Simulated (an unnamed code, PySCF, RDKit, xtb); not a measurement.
# WN2H4S2: which of the isomers drawn lies lowest?, part 2 of 2

A sample of isomers of WN2H4S2 is drawn. Aim: find which of them has the lowest free energy at 298.15 K, then its properties. The sample is small against all isomers, and the most stable one of this formula need not be in it. One structure proposed beforehand is put among the starts (marked given), to see whether the search confirms or beats it.

xtb, the unnamed code and PySCF; isolated molecules.

### 11 c651 at CCSD(T)/def2-SVP

Input file input.yaml:

```yaml
crystal:
  periodic: [false, false, false]
  atoms:
    - symbol: "N"
      position_ang: [-1.094054, 1.417038, -0.119682]
    - symbol: N
      position_ang: [0.477632, -0.944327, 1.010406]
    - symbol: S
      position_ang: [-0.433529, -1.092894, -2.398758]
    - symbol: S
      position_ang: [2.093949, 0.787957, -1.502790]
    - symbol: W
      position_ang: [0.194068, 0.064734, -0.611800]
    - symbol: H
      position_ang: [-1.907945, 1.246628, 0.471729]
    - symbol: H
      position_ang: [-1.173939, 2.324225, -0.575851]
    - symbol: H
      position_ang: [0.767155, -1.920586, 1.033982]
    - symbol: H
      position_ang: [0.566630, -0.527461, 1.937504]
basis:
  gaussian: {orbitals: def2-SVP}
correlation: {method: ccsd_t, frozen_orbitals: {"N": 1, W: 0, H: 0, S: 5}}
magnetization: {spin_polarized: true, initial_magnetization: 2}
scf: {omitted_lower_state_checks: [cluster_reference]}
```

Command:

```sh
$ dft run input.yaml --threads 2 --pin off --max-ram 5220MiB --events-out events.jsonl --progress --plain --runs-dir runs
```

Standard output, shortened:

```text
Warning: RAYON_NUM_THREADS=2 ignored (pool sized by the plan → 2); use --threads N
Functional definition: HF
  name "HF"
[...]
1127 factors; integrals over basis functions are off by at most 1.2e-3 eV
[...]
mean field -26460.76118323 eV, -972.4150377357 hartree, gradient 8.5e-6 eV, S^2 2.214111; 4 other end points of the search recorded, 0 dependent functions left out
12 core orbitals not correlated: weight in the atoms' cores, before any rotation towards them, 1.000 or more for the frozen orbitals, at most 0.000 for the correlated occupied ones
reference -26460.76118323 eV, -972.4150377357 hartree; 21, 19 occupied and 83, 85 virtual orbitals, 1127 factors
second order -24.84861128 eV of doubles, -0.00000000 eV of singles
cycle   1  -24.05474326 eV  change    7.9e-1 eV  update   2.2e-1
[...]
cycle  17  -25.46498834 eV  change   -8.9e-6 eV  update   3.9e-5
perturbative correction -1.21082456 eV, -0.0444969817 hartree
Total energy: -26487.43699613 eV, -973.3953557782 hartree
Checks for a lower state left out: cluster_reference
```

It took 91 s on 2 threads of Arm Neoverse V2, shared host; peak memory 1.6 GiB.

### 12 Putting it together

Energies in kcal/mol from c933d; G adds the thermal terms to the CCSD(T)/def2-SVP energy.

| label | SMILES | spin | PBE0-D4/def2-SVP | HF/def2-SVP | MP2/def2-SVP | CCSD(T)/def2-SVP | G | share at equilibrium | T1 |
| --- | --- | --- | --- | --- | --- | --- | --- | --- | --- |
| c933d | [NH2][W]([NH2])(=[S])=[S] | singlet | 0.0 | 0.0 | 0.0 | 0.0 | 0.0 | 100.0 % | 0.022 |
| c651 | [NH2][W]([NH2])(=[S])=[S] | triplet | 45.9 | 20.7 | 76.6 | 51.3 | 50.3 | < 0.1 % | 0.034 |
| c012t | [NH2][N]12[S][WH2]1[S]2 ‡ | triplet | 171.3 | 147.1 | 207.5 | 180.2 | 179.5 | < 0.1 % | 0.028 |

‡ marks the bonded skeleton alone, with all bonds drawn single: no Lewis structure was assigned that passes a check against the bond lengths.

Lowest found: c933d, `[NH2][W]([NH2])(=[S])=[S]`, a singlet. Bond lengths: N1–W5 1.932 Å, N2–W5 1.932 Å, S3–W5 2.137 Å, S4–W5 2.137 Å, N1–H6 1.016 Å, N1–H7 1.016 Å, N2–H8 1.016 Å, N2–H9 1.016 Å. Some angles: N1–W5–N2 111.2°, N1–W5–S3 107.9°, N1–W5–S4 107.9°, N2–W5–S3 107.9°, N2–W5–S4 107.9°, S3–W5–S4 114.2°, W5–N1–H6 124.2°, W5–N1–H7 124.2°, W5–N2–H8 124.2°, W5–N2–H9 124.2°.

```xyz
9

N     1.2157    0.7512   -0.4547
N     0.0421   -1.6428   -2.2025
S    -2.0218    0.6413   -1.0377
S    -0.3310   -1.7239    1.0668
W    -0.2466   -0.4921   -0.6772
H     1.2504    1.6737   -0.8791
H     2.0421    0.5661    0.1066
H    -0.2716   -1.4306   -3.1452
H     0.5205   -2.5381   -2.1598
```

### 13 Density, orbitals and dipole (PBE0/def2-TZVPD)

Input file input.yaml:

```yaml
crystal:
  periodic: [false, false, false]
  atoms:
    - {symbol: "N", position_ang: [1.215684, 0.751235, -0.454696]}
    - {symbol: N, position_ang: [0.042068, -1.642810, -2.202460]}
    - {symbol: S, position_ang: [-2.021844, 0.641251, -1.037714]}
    - {symbol: S, position_ang: [-0.331003, -1.723874, 1.066793]}
    - {symbol: W, position_ang: [-0.246584, -0.492121, -0.677244]}
    - {symbol: H, position_ang: [1.250350, 1.673682, -0.879063]}
    - {symbol: H, position_ang: [2.042065, 0.566130, 0.106577]}
    - {symbol: H, position_ang: [-0.271618, -1.430596, -3.145202]}
    - {symbol: H, position_ang: [0.520472, -2.538079, -2.159787]}
basis:
  gaussian:
    orbitals: def2-TZVPD
hamiltonian:
  xc: {name: PBE0}
output: {forces: true, orbitals: {seedname: orbitals}}
```

Command:

```sh
$ dft run input.yaml --threads 2 --pin off --max-ram 5220MiB --events-out events.jsonl --progress --plain --runs-dir runs
```

Standard output, shortened:

```text
Warning: RAYON_NUM_THREADS=2 ignored (pool sized by the plan → 2); use --threads N
[... 2 set-up lines as earlier in the session ...]
[...]
1608 factors; their error is unknown
[...]
mean field -26537.36821924 eV, -975.2302943830 hartree, gradient 2.6e-5 eV, S^2 0.000000; 0 other end points of the search recorded, 0 dependent functions left out
[...]
reference -26537.36827667 eV, -975.2302964935 hartree; 32, 32 occupied and 213, 213 virtual orbitals, 1608 factors
Total energy: -26537.36827667 eV, -975.2302964935 hartree
Atom 0 at     1.215684     0.751235    -0.454696 Å, force     0.278878     0.225468     0.029366 eV/Å
Atom 1 at     0.042068    -1.642810    -2.202460 Å, force     0.066782    -0.207243    -0.286473 eV/Å
Atom 2 at    -2.021844     0.641251    -1.037714 Å, force     0.177543    -0.105839     0.025794 eV/Å
Atom 3 at    -0.331003    -1.723874     1.066793 Å, force     0.018798     0.116091    -0.171743 eV/Å
Atom 4 at    -0.246584    -0.492121    -0.677244 Å, force    -0.189808    -0.009837     0.141034 eV/Å
Atom 5 at     1.250350     1.673682    -0.879063 Å, force    -0.027007    -0.278013     0.128147 eV/Å
Atom 6 at     2.042065     0.566130     0.106577 Å, force    -0.258404     0.045722    -0.159925 eV/Å
Atom 7 at    -0.271618    -1.430596    -3.145202 Å, force     0.082390    -0.055009     0.290897 eV/Å
Atom 8 at     0.520472    -2.538079    -2.159787 Å, force    -0.149170     0.268659     0.002903 eV/Å
Dipole moment:     0.690406     0.036537    -0.513662 e Å
```

Run time: 11 s. Hardware: 2 threads of Arm Neoverse V2, shared host; peak memory 0.84 GiB.

### 14 Electronic excitations (TD-CAM-B3LYP/def2-SVPD)

An in-house driver calls PySCF's response routines at TD-CAM-B3LYP/def2-SVPD; it has no typed input.

Standard output:

```text
coarse grid: 41696 points
cycle   1  E = -975.0280920337  dE = -1.260e+01  |g| = 6.850e-01  |ddm| = 8.679e+00
cycle   2  E = -975.0346606369  dE = -6.569e-03  |g| = 7.050e-01  |ddm| = 1.697e+00
cycle   3  E = -975.1236955814  dE = -8.903e-02  |g| = 2.924e-01  |ddm| = 8.748e-01
cycle   4  E = -975.1438485149  dE = -2.015e-02  |g| = 6.528e-02  |ddm| = 3.590e-01
cycle   5  E = -975.1447349489  dE = -8.864e-04  |g| = 3.395e-02  |ddm| = 1.154e-01
cycle   6  E = -975.1450276699  dE = -2.927e-04  |g| = 5.441e-03  |ddm| = 4.496e-02
cycle   7  E = -975.1450354815  dE = -7.812e-06  |g| = 1.453e-03  |ddm| = 1.242e-02
final grid: 82560 points
cycle   8  E = -975.1450246691  dE =  3.824e-07  |g| = 2.250e-03  |ddm| = 6.776e-03
cycle   9  E = -975.1450186944  dE =  5.975e-06  |g| = 5.390e-03  |ddm| = 8.206e-03
cycle  10  E = -975.1450259777  dE = -7.283e-06  |g| = 2.877e-04  |ddm| = 5.804e-03
cycle  11  E = -975.1450260010  dE = -2.332e-08  |g| = 7.263e-05  |ddm| = 5.337e-04
cycle  12  E = -975.1450260048  dE = -3.861e-09  |g| = 5.509e-05  |ddm| = 2.505e-04
cycle  13  E = -975.1450260063  dE = -1.449e-09  |g| = 1.052e-05  |ddm| = 1.362e-04
cycle  14  E = -975.1450260063  dE = -4.093e-11  |g| = 3.744e-06  |ddm| = 2.166e-05
converged SCF energy = -975.1450260063

Static polarisability (au): isotropic 104.325, principal 89.860 94.964 128.150

Singlet excitations
state   eV       nm        f      main configurations
  1   2.9486    420.5   0.00120   H->L 0.98
  2   3.4953    354.7   0.00756   H-1->L 0.77, H->L+1 0.21
  3   4.0531    305.9   0.00000   H-2->L 0.93
  4   4.1392    299.5   0.01672   H-1->L+1 0.93
  5   4.2683    290.5   0.00204   H->L+2 0.87, H-3->L 0.10
  6   4.3077    287.8   0.05084   H->L+1 0.59, H-4->L 0.22, H-1->L 0.13
  7   4.3816    283.0   0.00000   H-1->L+2 0.92
  8   4.7869    259.0   0.02772   H-4->L 0.67, H-2->L+2 0.16, H->L+1 0.10

Triplet excitations (Tamm-Dancoff, eV): 2.6969 2.8454 3.4313
```

The roots found:

| excited state | energy (eV) | strength |
| --- | --- | --- |
| 1 | 2.949 | 0.0012 |
| 2 | 3.495 | 0.0076 |
| 3 | 4.053 | 0.0000 |
| 4 | 4.139 | 0.0167 |
| 5 | 4.268 | 0.0020 |
| 6 | 4.308 | 0.0508 |
| 7 | 4.382 | 0.0000 |
| 8 | 4.787 | 0.0277 |

### 15 The cation at the same geometry (PBE0/def2-TZVPD)

input.yaml: that of step 13 with these lines changed.

```diff
@@ -3,3 +3,3 @@
   atoms:
-    - {symbol: "N", position_ang: [1.215684, 0.751235, -0.454696]}
+    - {symbol: N, position_ang: [1.215684, 0.751235, -0.454696]}
     - {symbol: N, position_ang: [0.042068, -1.642810, -2.202460]}
@@ -13,6 +13,5 @@
 basis:
-  gaussian:
-    orbitals: def2-TZVPD
-hamiltonian:
-  xc: {name: PBE0}
-output: {forces: true, orbitals: {seedname: orbitals}}
+  gaussian: {orbitals: def2-TZVPD}
+total_charge: 1
+magnetization: {spin_polarized: true, initial_magnetization: 1}
+hamiltonian: {xc: {name: PBE0}}
```

Command:

```sh
$ dft run input.yaml --threads 2 --pin off --max-ram 5220MiB --events-out events.jsonl --progress --plain --runs-dir runs
```

Standard output:

```text
Warning: RAYON_NUM_THREADS=2 ignored (pool sized by the plan → 2); use --threads N
[... 2 set-up lines as earlier in the session ...]
  parameter a = 0.25
  parameter kappa = 0.804
  parameter beta = 0.06672455060314922
  exchange = (1 - a)*pbe_x(kappa = kappa, mu = beta*pi^2/3) + a*exact_x
  correlation = pbe_c(beta = beta)
1608 factors; their error is unknown
mean field evaluation 1: about -26507.9203 eV, gradient 7.2e1 eV
mean field evaluation 2: about -26415.4316 eV, gradient 1.4e2 eV
mean field evaluation 4: about -26528.0625 eV, gradient 9.1e0 eV
mean field evaluation 8: about -26528.4073 eV, gradient 2.0e-1 eV
mean field evaluation 16: about -26528.4818 eV, gradient 3.8e-3 eV
mean field evaluation 32: about -26528.4818 eV, gradient 7.8e-5 eV
mean field evaluation 64: about -26528.4487 eV, gradient 9.7e-1 eV
mean field -26528.48181518 eV, -974.9037250571 hartree, gradient 4.7e-6 eV, S^2 0.790961; 7 other end points of the search recorded, 0 dependent functions left out
reference -26528.48185964 eV, -974.9037266911 hartree; 32, 31 occupied and 213, 214 virtual orbitals, 1608 factors
Total energy: -26528.48185964 eV, -974.9037266911 hartree
```

Run time: 63 s. Hardware: 2 threads of Arm Neoverse V2, shared host; peak memory 1.4 GiB.

Difference from the parent: 8.89 eV.

### 16 The anion at the same geometry (PBE0/def2-TZVPD)

Input file input.yaml:

```yaml
basis:
  gaussian: {orbitals: def2-TZVPD}
crystal:
  periodic: [false, false, false]
  atoms:
    - symbol: N
      position_ang: [1.215684, 0.751235, -0.454696]
    - symbol: "N"
      position_ang: [0.042068, -1.642810, -2.202460]
    - symbol: S
      position_ang: [-2.021844, 0.641251, -1.037714]
    - symbol: S
      position_ang: [-0.331003, -1.723874, 1.066793]
    - symbol: W
      position_ang: [-0.246584, -0.492121, -0.677244]
    - symbol: H
      position_ang: [1.250350, 1.673682, -0.879063]
    - symbol: H
      position_ang: [2.042065, 0.566130, 0.106577]
    - symbol: H
      position_ang: [-0.271618, -1.430596, -3.145202]
    - symbol: H
      position_ang: [0.520472, -2.538079, -2.159787]
magnetization: {spin_polarized: true, initial_magnetization: 1}
total_charge: -1
hamiltonian: {xc: pbe0}
scf: {lower_state_search: off}
```

Command:

```sh
$ dft run input.yaml --threads 2 --pin off --max-ram 5220MiB --events-out events.jsonl --progress --plain --runs-dir runs
```

Standard output, shortened:

```text
Warning: RAYON_NUM_THREADS=2 ignored (pool sized by the plan → 2); use --threads N
[... 2 set-up lines as earlier in the session ...]
[...]
1608 factors; their error is unknown
[...]
mean field -26538.31524024 eV, -975.2650967625 hartree, gradient 2.9e-6 eV, S^2 0.756001; 0 other end points of the search recorded, 0 dependent functions left out
reference -26538.31529516 eV, -975.2650987810 hartree; 33, 32 occupied and 212, 213 virtual orbitals, 1608 factors
Total energy: -26538.31529516 eV, -975.2650987810 hartree
Checks for a lower state left out: stability, starts, cluster_reference, orbital_swaps, neighbouring_geometries, increment
```

Wall time 12 s (2 threads of Arm Neoverse V2, shared host); peak memory 0.91 GiB.

Parent less the species with the added electron: 0.95 eV.

### 17 The triplet at the same geometry (PBE0/def2-TZVPD)

Input file input.yaml:

```yaml
basis:
  gaussian: {orbitals: def2-TZVPD}
crystal:
  periodic: [false, false, false]
  atoms:
    - {symbol: "N", position_ang: [1.215684, 0.751235, -0.454696]}
    - {symbol: N, position_ang: [0.042068, -1.642810, -2.202460]}
    - {symbol: S, position_ang: [-2.021844, 0.641251, -1.037714]}
    - {symbol: S, position_ang: [-0.331003, -1.723874, 1.066793]}
    - {symbol: W, position_ang: [-0.246584, -0.492121, -0.677244]}
    - {symbol: H, position_ang: [1.250350, 1.673682, -0.879063]}
    - {symbol: H, position_ang: [2.042065, 0.566130, 0.106577]}
    - {symbol: H, position_ang: [-0.271618, -1.430596, -3.145202]}
    - {symbol: H, position_ang: [0.520472, -2.538079, -2.159787]}
magnetization: {spin_polarized: true, initial_magnetization: 2}
hamiltonian: {xc: {name: PBE0}}
```

Command:

```sh
$ dft run input.yaml --threads 2 --pin off --max-ram 5220MiB --events-out events.jsonl --progress --plain --runs-dir runs
```

Standard output, shortened:

```text
Warning: RAYON_NUM_THREADS=2 ignored (pool sized by the plan → 2); use --threads N
[... 7 set-up lines as earlier in the session ...]
1608 factors; their error is unknown
mean field evaluation 1: about -26522.7086 eV, gradient 5.6e1 eV
mean field evaluation 2: about -26484.0088 eV, gradient 1.0e2 eV
mean field evaluation 4: about -26534.3880 eV, gradient 8.4e0 eV
mean field evaluation 8: about -26534.6862 eV, gradient 1.2e-1 eV
mean field evaluation 16: about -26534.7596 eV, gradient 3.8e-3 eV
mean field evaluation 32: about -26534.7596 eV, gradient 5.2e-5 eV
mean field evaluation 64: about -26534.6749 eV, gradient 7.3e-1 eV
mean field -26534.75955465 eV, -975.1344277272 hartree, gradient 7.9e-6 eV, S^2 2.030357; 7 other end points of the search recorded, 0 dependent functions left out
reference -26534.75961572 eV, -975.1344299717 hartree; 33, 31 occupied and 212, 214 virtual orbitals, 1608 factors
Total energy: -26534.75961572 eV, -975.1344299717 hartree
```

Run time: 62 s. Hardware: 2 threads of Arm Neoverse V2, shared host; peak memory 1.4 GiB.

It lies 2.61 eV above the singlet.

### 18 What came out

What follows sums up all 2 parts.

| quantity | value |
| --- | --- |
| lowest structure found | [NH2][W]([NH2])(=[S])=[S], singlet |
| next finalist | [NH2][W]([NH2])(=[S])=[S], triplet, 50.3 kcal/mol higher in G |
| share at equilibrium, among the finalists | 100.0 % |
| funnel | 10 starts, 6 minima at GFN2-xTB, 6 screening runs, 3 relaxed, 3 ranked |
| dipole moment (PBE0/def2-TZVPD) | 4.14 D |
| HOMO energy (PBE0/def2-TZVPD) | -7.09 eV |
| LUMO energy (PBE0/def2-TZVPD) | -2.54 eV |
| HOMO–LUMO gap (PBE0/def2-TZVPD) | 4.55 eV |
| lowest excitation (TD-CAM-B3LYP/def2-SVPD) | 2.95 eV (f = 0.001) |
| strongest of the states computed, same level | 4.31 eV (f = 0.051) |
| lowest triplet excitation, same level, Tamm-Dancoff | 2.70 eV |
| vertical ionisation energy | 8.89 eV |
| vertical electron affinity | 0.95 eV |
| vertical triplet less singlet | +2.61 eV |

What this shows: The lowest structure found is `[NH2][W]([NH2])(=[S])=[S]`. Among the finalists first place is clear (50.3 kcal/mol); structures outside the list aren't covered. PBE0-D4/def2-SVP, HF/def2-SVP and MP2/def2-SVP already put its bonding pattern lowest among the structures in one piece. Spin-orbit coupling, which matters for elements this heavy, is left out. The structure proposed beforehand is the winner. The search is not exhaustive (a finite list of starts, one conformer a finalist), so a lower isomer can't be ruled out. Only 1 drawn pattern was tried, so whole families of isomers are missing, and the result ranks this sample alone. The lowest isomer need not be the one that is made and kept in a bottle, which depends on barriers.
